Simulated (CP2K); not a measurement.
# GFN1-xTB run of C4H10Si (SMILES C=C(C)C[SiH3]), part 2 of 2

CP2K 2026.2.

## Step 3: The doublet anion

File molecule.xyz:

```xyz
15

C      1.048600     1.567000    -0.553500
C      0.650600     0.446200     0.011800
C      0.930700     0.176800     1.446900
C      0.072900    -0.655400    -0.782100
Si    -1.824800    -0.965100    -0.487900
H      1.490700     2.418300    -0.006300
H      0.829300     1.811200    -1.611100
H      0.082100     0.045500     2.028100
H      1.517200     1.018100     1.967200
H      1.582700    -0.723200     1.577000
H      0.111100    -0.476600    -1.831600
H      0.562800    -1.590100    -0.566400
H     -2.116900    -1.282400     0.938800
H     -2.332400    -2.074400    -1.293300
H     -2.626600     0.233200    -0.808400
```

File gas.inp:

```
&GLOBAL
  PROJECT_NAME gas
  RUN_TYPE ENERGY
  PRINT_LEVEL MEDIUM
&END GLOBAL

&FORCE_EVAL
  METHOD QS
  &DFT
    CHARGE -1
    MULTIPLICITY 2
    UNRESTRICTED_KOHN_SHAM T
    &QS
      METHOD XTB
      EPS_DEFAULT 1.0E-10
      &XTB
        GFN_TYPE TBLITE
        &TBLITE
          METHOD GFN1
        &END TBLITE
        CHECK_ATOMIC_CHARGES F
      &END XTB
    &END QS
    # no periodic images
    &POISSON
      PERIODIC NONE
      POISSON_SOLVER ANALYTIC
    &END POISSON
    # self-consistent field
    &SCF
      SCF_GUESS ATOMIC
      EPS_SCF 1.0E-07
      MAX_SCF 150
      ADDED_MOS 8
      &DIAGONALIZATION
        ALGORITHM STANDARD
      &END DIAGONALIZATION
      &MIXING
        METHOD DIRECT_P_MIXING
        ALPHA 0.4
      &END MIXING
      &SMEAR ON
        METHOD FERMI_DIRAC
        ELECTRONIC_TEMPERATURE [K] 300
      &END SMEAR
    &END SCF
    &PRINT
      &MOMENTS
        PERIODIC F
        REFERENCE COM
        MAX_MOMENT 1
      &END MOMENTS
      &MO ON
        ENERGIES T
        OCCUPATION_NUMBERS T
        NDIGITS 6
        &EACH
          QS_SCF 0
        &END EACH
        ADD_LAST NUMERIC
      &END MO
      &HIRSHFELD OFF
      &END HIRSHFELD
    &END PRINT
  &END DFT
  &SUBSYS
    # vacuum box
    &CELL
      ABC 12.2 12.5 11.9
      PERIODIC NONE
    &END CELL
    &TOPOLOGY
      COORD_FILE_NAME molecule.xyz
      COORD_FILE_FORMAT XYZ
      &CENTER_COORDINATES
      &END CENTER_COORDINATES
    &END TOPOLOGY
  &END SUBSYS
&END FORCE_EVAL
```

On the command line:

```console
$ OMP_NUM_THREADS=1 cp2k.psmp -i gas.inp > gas.out 2>&1
```

The program printed:

```text
CP2K| version string:                                       CP2K version 2026.2
 CP2K| Input file name                                                   gas.inp

 GLOBAL| Basis set file name                                           BASIS_SET
 GLOBAL| Potential file name                                           POTENTIAL
 GLOBAL| Coordinate file name                                       molecule.xyz
 GLOBAL| Method name                                                        CP2K
 GLOBAL| Project name                                                        gas
 GLOBAL| Run type                                                         ENERGY
 GLOBAL| FFT library                                                       FFTW3
 GLOBAL| Diagonalization library                                       ScaLAPACK
 GLOBAL| Global print level                                               MEDIUM
 GLOBAL| Total number of message passing processes                             1
 GLOBAL| Number of threads for this process                                    1
 GLOBAL| CPU model name                          Intel(R) Xeon(R) Platinum 8488C

 CELL| Volume [angstrom^3]:                                          1814.750000
 CELL| Vector a [angstrom]:      12.200     0.000     0.000   |a| =    12.200000
 CELL| Vector b [angstrom]:       0.000    12.500     0.000   |b| =    12.500000
 CELL| Vector c [angstrom]:       0.000     0.000    11.900   |c| =    11.900000
 CELL| Angle (b,c), alpha [degree]:                                    90.000000
 CELL| Angle (a,c), beta  [degree]:                                    90.000000
 CELL| Angle (a,b), gamma [degree]:                                    90.000000
 CELL| Numerically orthorhombic:                                             YES
 CELL| Periodicity                                                          NONE

 GENERATE|  Preliminary Number of Bonds generated:                             0
 GENERATE|  Achieved consistency in connectivity generation.

                  #####   #####        #     #   #     #       #
                 #     # #     #      #    ##### #     #   # #####  ####
                 #     # #           #       #   ###   #       #   #    #
                 #     #  #####     #        #   #  #  #   #   #   ######
                 #   # #       #   #         #   #   # #   #   #   #
                 #    #  #     #  #          #   #  #  # # #   #    #   #
                  #### #  #####  #           #   ###   ##  #   #     ###

                                   GFN1-xTB
                                 Version 0.0

 xTB| Parameter file                                             xTB1_parameters
 xTB| Basis expansion STO-NG                                                   6
 xTB| Basis expansion STO-NG for Hydrogen                                      4
 xTB| Repulsive pair potential accuracy                               0.1000E-09
 xTB| Repulsive enhancement factor                                      0.000000
 xTB| Halogen interaction potential                                            T
 xTB| Halogen interaction potential cutoff radius                         20.000
 xTB| Nonbonded interactions                                                   F
 xTB| vdW potential type:                                              DFTD3(BJ)
 xTB| D3 Dispersion: Parameter                                         dftd3.dat
 xTB| Huckel constants ks kp kd                        1.850     2.250     2.000
 xTB| Huckel constants ksp k2sh                                  2.080     2.850
 xTB| Mataga-Nishimoto exponent                                            2.000
 xTB| Repulsion potential exponent                                         1.500
 xTB| Coordination number scaling kcn(s) kcn(p) kc     0.006    -0.003    -0.005
 xTB| Electronegativity scaling                                           -0.007
 xTB| Halogen potential scaling kxr kx2                          1.300     0.440
 xTB| SCC mixer:                                                       AUTO
 xTB| tblite accuracy:                                                 1.000E+00
 xTB| tblite SCC mixer damping:                                            0.400
 xTB| tblite SCC mixer iterations:                                           250
 xTB| tblite SCC mixer memory:                                               250
 xTB| tblite SCC mixer solver:                                         GVD
 xTB| tblite SCC mixer omega0:                                         1.000E-02
 xTB| tblite SCC mixer min weight:                                     1.000E+00
 xTB| tblite SCC mixer max weight:                                     1.000E+05
 xTB| tblite SCC mixer weight factor:                                  1.000E-02

 ATOMIC KIND INFORMATION

  1. Atomic kind: C                                     Number of atoms:       4

     Orbital Basis Set                                                 C _STO-6G

       Number of orbital shell sets:                                           2
       Number of orbital shells:                                               2
       Number of primitive Cartesian functions:                               12
       Number of Cartesian basis functions:                                    4
       Number of spherical basis functions:                                    4
       Norm type:                                                              3

     AE Potential information for                                         Carbon
       Gaussian exponent of the core charge distribution:               3.373250
       Electronic configuration (s p d ...):                       2   2   0   0

[... 95 lines left out ...]
 Number of occupied orbitals:                                                 16
 Number of molecular orbitals:                                                45

 Spin 2

 Number of electrons:                                                         15
 Number of occupied orbitals:                                                 15
 Number of molecular orbitals:                                                23

 Number of orbital functions:                                                 45
 Number of independent orbital functions:                                     45

 SCF WAVEFUNCTION OPTIMIZATION

  Step     Update method      Time    Convergence         Total energy    Change
  ------------------------------------------------------------------------------
     1 TBLite/Diag 0.40E+00    0.0     0.45305357       -15.5904717090 -1.56E+01
     2 TBLite/Diag 0.40E+00    0.0     0.45678348       -15.7547799445 -1.64E-01
     3 TBLite/Diag 0.40E+00    0.0     0.28159144       -15.8023501336 -4.76E-02
     4 TBLite/Diag 0.40E+00    0.0     0.04810170       -15.8056451909 -3.30E-03
     5 TBLite/Diag 0.40E+00    0.0     0.01327102       -15.8055950446  5.01E-05
     6 TBLite/Diag 0.40E+00    0.0     0.01288854       -15.8058160328 -2.21E-04
     7 TBLite/Diag 0.40E+00    0.0     0.00255218       -15.8058250825 -9.05E-06
     8 TBLite/Diag 0.40E+00    0.0     0.00091268       -15.8058252516 -1.69E-07
     9 TBLite/Diag 0.40E+00    0.0     0.00086057       -15.8058267586 -1.51E-06
    10 TBLite/Diag 0.40E+00    0.0     0.00046330       -15.8058270866 -3.28E-07
    11 TBLite/Diag 0.40E+00    0.0     0.00010028       -15.8058271123 -2.57E-08
    12 TBLite/Diag 0.40E+00    0.0     0.00010004       -15.8058271214 -9.02E-09
    13 TBLite/Diag 0.40E+00    0.0     0.00001767       -15.8058271217 -3.27E-10
    14 TBLite/Diag 0.40E+00    0.0     0.00000099       -15.8058271217 -9.10E-12
    15 TBLite/Diag 0.40E+00    0.0     0.00000338       -15.8058271217 -1.49E-11
    16 TBLite/Diag 0.40E+00    0.0     0.00000041       -15.8058271217 -1.81E-13
    17 TBLite/Diag 0.40E+00    0.0     0.00000006       -15.8058271217 -7.11E-15

  *** SCF run converged in    17 steps ***

  Core Hamiltonian energy:                                    -16.11655649634994
  Repulsive potential energy:                                   0.23484514694662
  Electrostatic energy:                                         0.08483880490327
  Self-consistent dispersion energy:                            0.00000000000000
  Non-self consistent dispersion energy:                       -0.00558987972517
  Correction for halogen bonding:                               0.00000000000000
  Electronic entropic energy:                                  -0.00003366082305
  Fermi energy:                                                -0.03837227608356

  Total energy:                                               -15.80582712170894
  Total energy (extrapolated to T->0):                        -15.80581029129741

 MULLIKEN POPULATION ANALYSIS

 # Atom  Element  Kind  Atomic population (alpha,beta)   Net charge  Spin moment
      1   C          1           2.286544     1.978465    -0.265009     0.308079
      2   C          1           2.123766     1.912010    -0.035776     0.211756
      3   C          1           2.025640     2.042100    -0.067740    -0.016459
[... 11 lines of this table left out ...]
     15   H          3           0.527223     0.543698    -0.070921    -0.016474
 # Total charge and spin        15.997460    15.002540    -1.000000

 TB_DIPOLE| Dipole type                                             non-periodic
 TB_DIPOLE| Ref. Point [Bohr]      12.08194436      11.28200961      10.79894382
 TB_DIPOLE| Moment [a.u.]           0.52490881      -0.23565769       0.33130893
 TB_DIPOLE| Moment [Debye]          1.33418499      -0.59898204       0.84210322
 TB_DIPOLE| Derivative [a.u.]       0.00000000       0.00000000       0.00000000

 MO| ALPHA EIGENVALUES AND OCCUPATION NUMBERS
 MO|
 MO|  Index      Eigenvalue [a.u.]        Eigenvalue [eV]             Occupation
 MO|      1              -0.472652             -12.861502               1.000000
 MO|      2              -0.461034             -12.545361               1.000000
 MO|      3              -0.439132             -11.949382               1.000000
[... 41 lines of this table left out ...]
 MO|     45               1.559163              42.426984               0.000000
 MO| Sum:                                                              15.997460
 MO| E(Fermi):           -0.038372 a.u.         -1.044163 eV

 MO| BETA EIGENVALUES AND OCCUPATION NUMBERS
 MO|
 MO|  Index      Eigenvalue [a.u.]        Eigenvalue [eV]             Occupation
 MO|      1              -0.470027             -12.790079               1.000000
 MO|      2              -0.456412             -12.419589               1.000000
 MO|      3              -0.431314             -11.736649               1.000000
[... 19 lines of this table left out ...]
 MO|     23               0.095507               2.598871               0.000000
 MO| Sum:                                                              15.002540
 MO| E(Fermi):           -0.038372 a.u.         -1.044163 eV

 ENERGY| Total FORCE_EVAL ( QS ) energy [hartree]            -15.805827121708937

 MEMORY| Estimated peak process memory [MiB]                                 193

 -------------------------------------------------------------------------------
 ----                             MULTIGRID INFO                            ----
 -------------------------------------------------------------------------------
 total grid count     :          1560              cutoff [a.u.]            1.00

 -------------------------------------------------------------------------------
 -                                                                             -
 -                                T I M I N G                                  -
 -                                                                             -
 -------------------------------------------------------------------------------
 SUBROUTINE                       CALLS  ASD         SELF TIME        TOTAL TIME
                                MAXIMUM       AVERAGE  MAXIMUM  AVERAGE  MAXIMUM
 CP2K                                 1  1.0    0.003    0.003    0.070    0.070
 qs_energies                          1  2.0    0.000    0.000    0.060    0.060
 scf_env_do_scf                       1  3.0    0.000    0.000    0.056    0.056
 scf_env_do_scf_inner_loop           17  4.0    0.002    0.002    0.056    0.056
 qs_scf_new_mos                      17  5.0    0.000    0.000    0.049    0.049
 calculate_dm_sparse                 36  6.0    0.000    0.000    0.023    0.023
 cp_dbcsr_plus_fm_fm_t               36  7.0    0.000    0.000    0.023    0.023
 dbcsr_multiply_generic              36  8.0    0.001    0.001    0.017    0.017
 eigensolver                         35  6.0    0.001    0.001    0.012    0.012
 copy_dbcsr_to_fm                    68  6.4    0.000    0.000    0.012    0.012
 dbcsr_complete_redistribute        139  8.2    0.006    0.006    0.011    0.011
 cp_fm_syevd                         35  7.0    0.000    0.000    0.009    0.009
 make_m2s                            72  9.0    0.001    0.001    0.009    0.009
 qs_diis_b_step                      16  6.0    0.000    0.000    0.008    0.008
 cp_fm_syevd_base                    35  8.0    0.007    0.007    0.007    0.007
 -------------------------------------------------------------------------------

 -------------------------------------------------------------------------------
```

It took 0.9 s on 1 thread of Intel Xeon Platinum 8488C (Sapphire Rapids), shared host; peak memory 0.19 GiB.

## Step 4: What came out

This closing draws on all 2 parts.

At GFN1-xTB:

| quantity | value |
| --- | --- |
| singlet C4H10Si: total energy | -15.67156 Eh |
| singlet C4H10Si: dipole moment (from atomic charges alone) | 0.63 D |
| singlet C4H10Si: HOMO energy | -11.17 eV |
| singlet C4H10Si: LUMO energy | -6.33 eV |
| singlet C4H10Si: HOMO–LUMO gap | 4.84 eV |
| doublet anion: total energy | -15.80583 Eh |
| doublet anion: HOMO energy (highest over α and β) | -1.20 eV |
| doublet anion: LUMO energy (lowest over α and β) | -0.89 eV |
| vertical electron affinity (to the doublet anion) | 3.654 eV |

At fixed nuclei the extra electron is bound by 3.65 eV (84 kcal/mol). A minimal valence basis can't be trusted even for the sign of an electron affinity. No empirical shift is applied, and without it xTB methods put this difference several eV too high. The dipole (singlet C4H10Si) comes from point charges on the atoms alone, without atomic dipoles, so it is partial.
